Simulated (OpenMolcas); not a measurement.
**C2H4AlCl (SMILES C=[CH][AlH][Cl]): a chain of runs**

Wanted: a series of 12 runs (HF/ANO-S-MB, CASSCF(2,2)/ANO-S-VDZ, MC-PDFT[tPBE](2,2)/ANO-S-VDZ, CASPT2[IPEA 0](2,2)/ANO-S-VDZ, PC-NEVPT2(2,2)/ANO-S-VDZ, CASPT2[IPEA 0.5](2,2)/ANO-S-VDZ, CASPT2(2,2)/ANO-S-VDZ, PC-NEVPT2(1,2)/ANO-S-VDZ) of C2H4AlCl. 

Program for the calculation: OpenMolcas 26.06.

1 further run of the same task is left out (it didn't finish).

## (1) The structure to begin with

C2H4AlCl has 8 atoms, charge 0, and is taken as a singlet. SMILES: `C=[CH][AlH][Cl]`. The shape is that of a PBE0-D4/def2-TZVP optimisation. This is one conformer, not always the lowest.

Bond lengths: C1–C2 1.335 Å, C2–Al3 1.929 Å, Al3–Cl4 2.104 Å, C1–H5 1.088 Å, C1–H6 1.088 Å, C2–H7 1.090 Å, Al3–H8 1.576 Å. Angles: C1–C2–Al3 121.5°, C2–Al3–Cl4 116.6°, C1–C2–H7 117.1°, Al3–C2–H7 121.4°, C2–C1–H5 121.8°, C2–C1–H6 122.6°, C2–Al3–H8 125.7°, Cl4–Al3–H8 117.6°, H5–C1–H6 115.6°.

## (2) The energy at HF/ANO-S-MB (run 1)

step1.inp

```
* C2H4AlCl Hartree-Fock
&gateway
coord
8
angstrom
C       -0.360500       1.303800      -0.310600
C        0.455600       0.478900       0.350300
Al       0.279600      -1.437300       0.212700
Cl      -1.264200      -2.156100      -1.022900
H       -1.156200       0.930300      -0.951000
H       -0.276800       2.387000      -0.246600
H        1.226800       0.936000       0.970800
H        1.187800      -2.499800       0.941600
basis=ANO-S-MB
group=NoSym
&seward
&scf
prorbitals=1 2
&localisation
occupied
freeze
pipek-mezey
&localisation
fileorb=$Project.LocOrb
virtual
pipek-mezey
```

Run with:

```sh
$ export MOLCAS_MEM=1860
$ pymolcas step1.inp > step1.log
```

Standard output:

```text
--- Start Module: gateway ---
[...]
--- Stop Module: gateway /rc=_RC_ALL_IS_WELL_ ---
[...]
      Basis functions           32
[...]
       Convergence after  10 Iterations
[...]
::    Total SCF energy                               -779.2700105670
[...]
      Total spin, S                                     0.0000000000
[...]
      Total electronic charge=   46.000000
      Total            charge=   -0.000000
[...]
      Dipole Moment (debye):
      Origin of the operator (angstrom)=   -0.3838   -1.0115   -0.3204
                   X=  1.5512E+00               Y=  7.8489E-01               Z=  1.2419E+00           Total=  2.1365E+00
      Quadrupole Moment (debye*angstrom):
[...]
--- Start Module: localisation ---
[...]
--- Stop Module: localisation /rc=_RC_ALL_IS_WELL_ ---
--- Start Module: localisation ---
[...]
--- Stop Module: localisation /rc=_RC_ALL_IS_WELL_ ---
[...]
```

It took 2.3 s on 1 thread of Intel Xeon Platinum 8375C at 2.90GHz (Ice Lake), shared host; peak memory 0.37 GiB.

## (3) The excited states at CASSCF(2,2)/ANO-S-VDZ (RICD fitting, 3 states averaged) (run 2)

step2.input

```
>>> EXPORT MOLCAS_PRINT=2
&GATEWAY
Coord
8
angstrom
C       -0.360500       1.303800      -0.310600
C        0.455600       0.478900       0.350300
Al       0.279600      -1.437300       0.212700
Cl      -1.264200      -2.156100      -1.022900
H       -1.156200       0.930300      -0.951000
H       -0.276800       2.387000      -0.246600
H        1.226800       0.936000       0.970800
H        1.187800      -2.499800       0.941600
Basis = ANO-S-MB
Group = NoSym
&SEWARD
&RASSCF
FileOrb = $CurrDir/step1.LocOrb
Alter = 2
1 19 23
1 24 27
Spin = 1
Nactel = 2 0 0
Inactive = 22
Ras2 = 2
CIRoot = 3 3 1
OrbListing = Nothing
>>> COPY $Project.RunFile RUNFIL1
>>> COPY $Project.RasOrb INPORB
&GATEWAY
Coord
8
angstrom
C       -0.360500       1.303800      -0.310600
C        0.455600       0.478900       0.350300
Al       0.279600      -1.437300       0.212700
Cl      -1.264200      -2.156100      -1.022900
H       -1.156200       0.930300      -0.951000
H       -0.276800       2.387000      -0.246600
H        1.226800       0.936000       0.970800
H        1.187800      -2.499800       0.941600
Basis = ANO-S-VDZ
Group = NoSym
RICD
&SEWARD
>>> COPY $Project.RunFile RUNFIL2
&EXPBAS
&RASSCF
FileOrb = $Project.ExpOrb
Spin = 1
Nactel = 2 0 0
Inactive = 22
Ras2 = 2
CIRoot = 3 3 1
OrbListing = Few
OrbAppear = Compact
```

Run with:

```sh
$ export MOLCAS_MEM=1860
$ pymolcas step2.input > step2.log
```

Standard output:

```text
--- Start Module: gateway ---
[...]
--- Stop Module: gateway /rc=_RC_ALL_IS_WELL_ ---
[...]
      Basis functions           32
[...]
      Number of active orbitals                  2
[...]
      Spin quantum number                      0.0
[...]
      Active orbitals                            2
[...]
      Number of CSFs                             3
[...]
      Number of root(s) required                 3
[...]
      Convergence after 67 iterations
[...]
      printout of CI-coefficients larger than  0.05 for root  1
      energy=    -779.263995
      conf/sym  11     Coeff  Weight
             1  20   0.97711 0.95474
             2  ud   0.21245 0.04514
[...]
      Natural orbitals and occupation numbers for root  1
      sym 1:   1.999731   0.000269
      Natural orbitals and occupation numbers for root  2
      sym 1:   0.999449   1.000551
      Natural orbitals and occupation numbers for root  3
      sym 1:   0.000269   1.999731
      ************************************************************************************************************************
      *                                                    Final results                                                     *
[...]
::    RASSCF root number  1 Total energy:   -779.26399461
::    RASSCF root number  2 Total energy:   -779.02973770
::    RASSCF root number  3 Total energy:   -778.72367264
[...]
      Basis functions           52
[...]
--- Start Module: expbas ---
[...]
--- Stop Module: expbas /rc=_RC_ALL_IS_WELL_ ---
--- Start Module: rasscf ---
[...]
      Convergence after 40 iterations
[...]
      Natural orbitals and occupation numbers for root  1
      sym 1:   1.986982   0.013018
      Natural orbitals and occupation numbers for root  2
      sym 1:   1.112660   0.887340
      Natural orbitals and occupation numbers for root  3
      sym 1:   0.012002   1.987998
      ************************************************************************************************************************
      *                                                    Final results                                                     *
[...]
::    RASSCF root number  1 Total energy:   -779.46145929
::    RASSCF root number  2 Total energy:   -779.21199128
::    RASSCF root number  3 Total energy:   -778.97931762
[...]
      Total electronic charge=   46.000000
      Total            charge=   -0.000000
[...]
      Dipole Moment (debye):
      Origin of the operator (angstrom)=   -0.3838   -1.0115   -0.3204
                   X=  2.4607E+00               Y=  4.3587E+00               Z=  1.7134E+00           Total=  5.2905E+00
      Quadrupole Moment (debye*angstrom):
[...]
--- Stop Module: rasscf /rc=_RC_ALL_IS_WELL_ ---
[...]
```

Run time: 9.6 s. Hardware: 1 thread of Intel Xeon Platinum 8375C at 2.90GHz (Ice Lake), shared host; peak memory 0.37 GiB.

The roots found:

| excited state | energy (eV) |
| --- | --- |
| 1 | 6.788 |
| 2 | 13.120 |

Run 3 isn't shown in full; the table further down has it.

## (4) The vertical excitations at CASPT2[IPEA 0](2,2)/ANO-S-VDZ (RICD fitting, ipea shift 0 Eh, pt2 variant MS, 3 states averaged) (run 4)

step4.input

```
&GATEWAY
COORD
8
angstrom
C       -0.360500       1.303800      -0.310600
C        0.455600       0.478900       0.350300
Al       0.279600      -1.437300       0.212700
Cl      -1.264200      -2.156100      -1.022900
H       -1.156200       0.930300      -0.951000
H       -0.276800       2.387000      -0.246600
H        1.226800       0.936000       0.970800
H        1.187800      -2.499800       0.941600
BASIS
ANO-S-VDZ
GROUP
NoSym
RICD
&SEWARD
&RASSCF
FILEORB
$CurrDir/step2.RasOrb
SPIN
1
NACTEL
2 0 0
INACTIVE
22
RAS2
2
CIROOT
3 3 1
ORBLISTING
Few
ORBAPPEAR
Compact
&CASPT2
MULTISTATE
all
IPEA
0
IMAGINARY
0.1
&RASSI
NROFJOBIPHS
1 all
IPHNAMES
JOBMIX
EJOB
```

Run with:

```sh
$ export MOLCAS_MEM=1860
$ pymolcas step4.input > step4.log
```

Standard output:

```text
--- Start Module: gateway ---
[...]
--- Stop Module: gateway /rc=_RC_ALL_IS_WELL_ ---
[...]
      Basis functions           52
[...]
      Number of active orbitals                  2
[...]
      Spin quantum number                      0.0
[...]
      Active orbitals                            2
[...]
      Number of CSFs                             3
[...]
      Number of root(s) required                 3
[...]
      Convergence after  4 iterations
[...]
      printout of CI-coefficients larger than  0.05 for root  1
      energy=    -779.461459
      conf/sym  11     Coeff  Weight
             1  20   0.93321 0.87087
             2  ud  -0.35893 0.12883
[...]
      Natural orbitals and occupation numbers for root  1
      sym 1:   1.986981   0.013019
      Natural orbitals and occupation numbers for root  2
      sym 1:   1.112661   0.887339
      Natural orbitals and occupation numbers for root  3
      sym 1:   0.012002   1.987998
      ************************************************************************************************************************
      *                                                    Final results                                                     *
[...]
::    RASSCF root number  1 Total energy:   -779.46145921
::    RASSCF root number  2 Total energy:   -779.21199089
[...]
      Total electronic charge=   46.000000
      Total            charge=   -0.000000
[...]
      Dipole Moment (debye):
      Origin of the operator (angstrom)=   -0.3838   -1.0115   -0.3204
                   X=  2.4608E+00               Y=  4.3588E+00               Z=  1.7134E+00           Total=  5.2906E+00
      Quadrupole Moment (debye*angstrom):
[...]
--- Start Module: caspt2 ---
[...]
::    MS-CASPT2 Root  3     Total energy:   -779.26875575
[...]
--- Stop Module: caspt2 /rc=_RC_ALL_IS_WELL_ ---
--- Start Module: rassi ---
[...]
 ###    WARNING: EJOB used when HEFF is available, possible                  ###
 ###    extra interaction between states is ignored!                         ###
 ###############################################################################
[...]
::    RASSI State    1     Total energy:    -779.70547652683217
::    RASSI State    2     Total energy:    -779.49131636898596
::    RASSI State    3     Total energy:    -779.26875575429176
[...]
  SPIN-FREE ENERGIES:
  (Shifted by EMIN (a.u.) =       -779.7054765268)
 SF State       Relative EMIN(au)   Rel lowest level(eV)    D:o, cm**(-1)
     1             0.0000000000        0.0000000000              0.0000
     2             0.2141601578        5.8275947737          47002.7217
     3             0.4367207725       11.8837776232          95849.1306
[...]
--- Stop Module: rassi /rc=_RC_ALL_IS_WELL_ ---
[...]
```

Wall time 3.6 s (1 thread of Intel Xeon Platinum 8375C at 2.90GHz (Ice Lake), shared host); peak memory 0.086 GiB.

The roots found:

```
excited state  energy (eV)  strength
            1        5.828    0.2416
            2       11.884    0.0054
```

Runs 5 to 11 aren't shown in full; the table further down has their settings and results.

## (5) A geometry optimisation at CASSCF(2,2)/ANO-S-VDZ (RICD fitting, 3 states averaged, root 2) (run 12)

step12.inp

```
* C2H4AlCl CASSCF
>>> EXPORT MOLCAS_PRINT=2

&GATEWAY
 Coord
 8
 angstrom
 C       -0.360500       1.303800      -0.310600
 C        0.455600       0.478900       0.350300
 Al       0.279600      -1.437300       0.212700
 Cl      -1.264200      -2.156100      -1.022900
 H       -1.156200       0.930300      -0.951000
 H       -0.276800       2.387000      -0.246600
 H        1.226800       0.936000       0.970800
 H        1.187800      -2.499800       0.941600
 Basis=ANO-S-VDZ
 Group=NoSym
 RICD
>>> COPY $CurrDir/step2.RasOrb $Project.RasOrb
>>> EXPORT MOLCAS_MAXITER=40
>>> Do While

&SEWARD

&RASSCF
 FileOrb=$Project.RasOrb
 Spin=1
 Nactel=2 0 0
 Inactive=22
 Ras2=2
 CIRoot=3 3 1
 RlxRoot=2
 OrbListing=Nothing
 OrbAppear=Compact

&SLAPAF
>>> EndDo
```

Run with:

```sh
$ export MOLCAS_MEM=1860
$ pymolcas step12.inp > step12.log
```

Standard output:

```text
--- Start Module: gateway ---

                                              &GATEWAY

                       available to each process: 1.9 GB of memory, 1 thread

++    Symmetry information:
      ---------------------

                    Character Table for C1

                             E
                    a        1  x, y, xy, Rz, z, xz, Ry, yz, Rx, I
--

++    Basis set information:
      ----------------------

      Basis set label: C.ANO-S...3S2P.

      Electronic valence basis set:
      ------------------
      Associated Effective Charge   6.000000 au
      Associated Actual Charge      6.000000 au
      Nuclear Model: Point charge

      Shell  nPrim  nBasis  Cartesian Spherical Contaminant
         s      10       3        X
         p       6       2        X

      Basis set label: AL.ANO-S...4S3P.

      Electronic valence basis set:
      ------------------
      Associated Effective Charge  13.000000 au
      Associated Actual Charge     13.000000 au
      Nuclear Model: Point charge

[... 256 lines left out ...]
      energy=    -778.979318
[... 298 lines left out ...]
      Natural orbitals for root   1 are written to the RASORB.1 file
[... 225 lines left out ...]
Iter      Energy       Change     Norm      Max    Element    Max     Element     Final Energy Update Update   Index
[... 529 lines left out ...]
Iter      Energy       Change     Norm      Max    Element    Max     Element     Final Energy Update Update   Index
[... 487 lines left out ...]
Iter      Energy       Change     Norm      Max    Element    Max     Element     Final Energy Update Update   Index
[... 485 lines left out ...]
Iter      Energy       Change     Norm      Max    Element    Max     Element     Final Energy Update Update   Index
[... 492 lines left out ...]
Iter      Energy       Change     Norm      Max    Element    Max     Element     Final Energy Update Update   Index
[... 485 lines left out ...]
Iter      Energy       Change     Norm      Max    Element    Max     Element     Final Energy Update Update   Index
[... 364 lines left out ...]
 * Nuclear coordinates of the final structure / angstrom *
[... 41 lines left out ...]
               6 H6            7 H7            8 H8
    6 H6       0.000000
    7 H7       2.597544        0.000000
    8 H8       4.929686        3.245960        0.000000

                    **************************************
                    *    Valence Bond Angles / degree    *
                    **************************************
                          Atom centers                 Phi
                      2 C2       1 C1       5 H5       120.46
                      2 C2       1 C1       6 H6       122.43
                      5 H5       1 C1       6 H6       116.98
                      1 C1       2 C2       7 H7       124.48

           ***************************************************************
           *              Valence Dihedral Angles / degree               *
           ***************************************************************
                    Atom centers                       Phi1     Phi2     Theta
           5 H5       1 C1       2 C2       7 H7        120.46   124.48   150.60
           6 H6       1 C1       2 C2       7 H7        122.43   124.48   -33.68
--
--- Stop Module: slapaf /rc=_RC_NOT_CONVERGED_ ---

.#######################.
.# Convergence problem #.
.#######################.

    Timing: Wall=158.15 User=141.56 System=15.91
```

It took 2.7 min on 1 thread of Intel Xeon Platinum 8375C at 2.90GHz (Ice Lake), shared host; peak memory 0.088 GiB.

The iterations ended before the threshold was met.

## (6) The series

```csv
run,level,integral approximation,task,partner,energy (Eh),dipole moment (D) of the reference,wall time
1,HF/ANO-S-MB,none,energy,base,-779.270011,2.14,2.3 s
2,"CASSCF(2,2)/ANO-S-VDZ (RICD fitting, 3 states averaged)",RICD,excited,base,-779.461459,2.77,9.6 s
3,"MC-PDFT[tPBE](2,2)/ANO-S-VDZ (RICD fitting)",RICD,scan,base,-780.791116,–,36 s
4,"CASPT2[IPEA 0](2,2)/ANO-S-VDZ (RICD fitting, ipea shift 0 Eh, pt2 variant MS, 3 states averaged)",RICD,excited,base,-779.705477,2.77,3.6 s
5,"PC-NEVPT2(2,2)/ANO-S-VDZ (RICD fitting, pt2 variant QD-PC-NEVPT2, 3 states averaged)",RICD,excited,base,-779.712018,2.77,3.3 s
6,"CASPT2[IPEA 0.5](2,2)/ANO-S-VDZ (RICD fitting, casscf solver NoQune, ipea shift 0.5 Eh, pt2 variant XDW, real shift 0.1 Eh)",RICD,excited,base,-779.697724,2.77,3.6 s
7,"CASSCF(2,2)/ANO-S-VDZ (RICD fitting)",RICD,optimise,base,-779.501090,3.95,29 s
8,"MC-PDFT[tPBE](2,2)/ANO-S-VDZ (RICD fitting)",RICD,scan,base,-780.791116,–,36 s
9,"CASPT2(2,2)/ANO-S-VDZ (RICD fitting, ipea shift 0.25 Eh, pt2 variant XDW, 3 states averaged, sigma2 shift 0.3)",RICD,excited,C1–H6 1.36 Å,-779.678465,2.63,4.5 s
10,"CASSCF(2,2)/ANO-S-VDZ (RICD fitting, root 2, 3 states averaged)",RICD,gradient,base,-779.211991,–,4.2 s
11,"PC-NEVPT2(1,2)/ANO-S-VDZ (RICD fitting, pt2 variant PC-NEVPT2)",RICD,energy,cation,-779.310090,–,3 s
12,"CASSCF(2,2)/ANO-S-VDZ (RICD fitting, 3 states averaged, root 2)",RICD,optimise,base,not converged,–,2.7 min
```

## (7) Summary of results

| quantity | value |
| --- | --- |
| doublet cation: total energy | -779.31009 Eh |

What this shows: In run 1 the basis is minimal, so the values are rough. All runs together took 4.9 min, the longest 2.7 min. 1 of the 12 runs did not end normally.
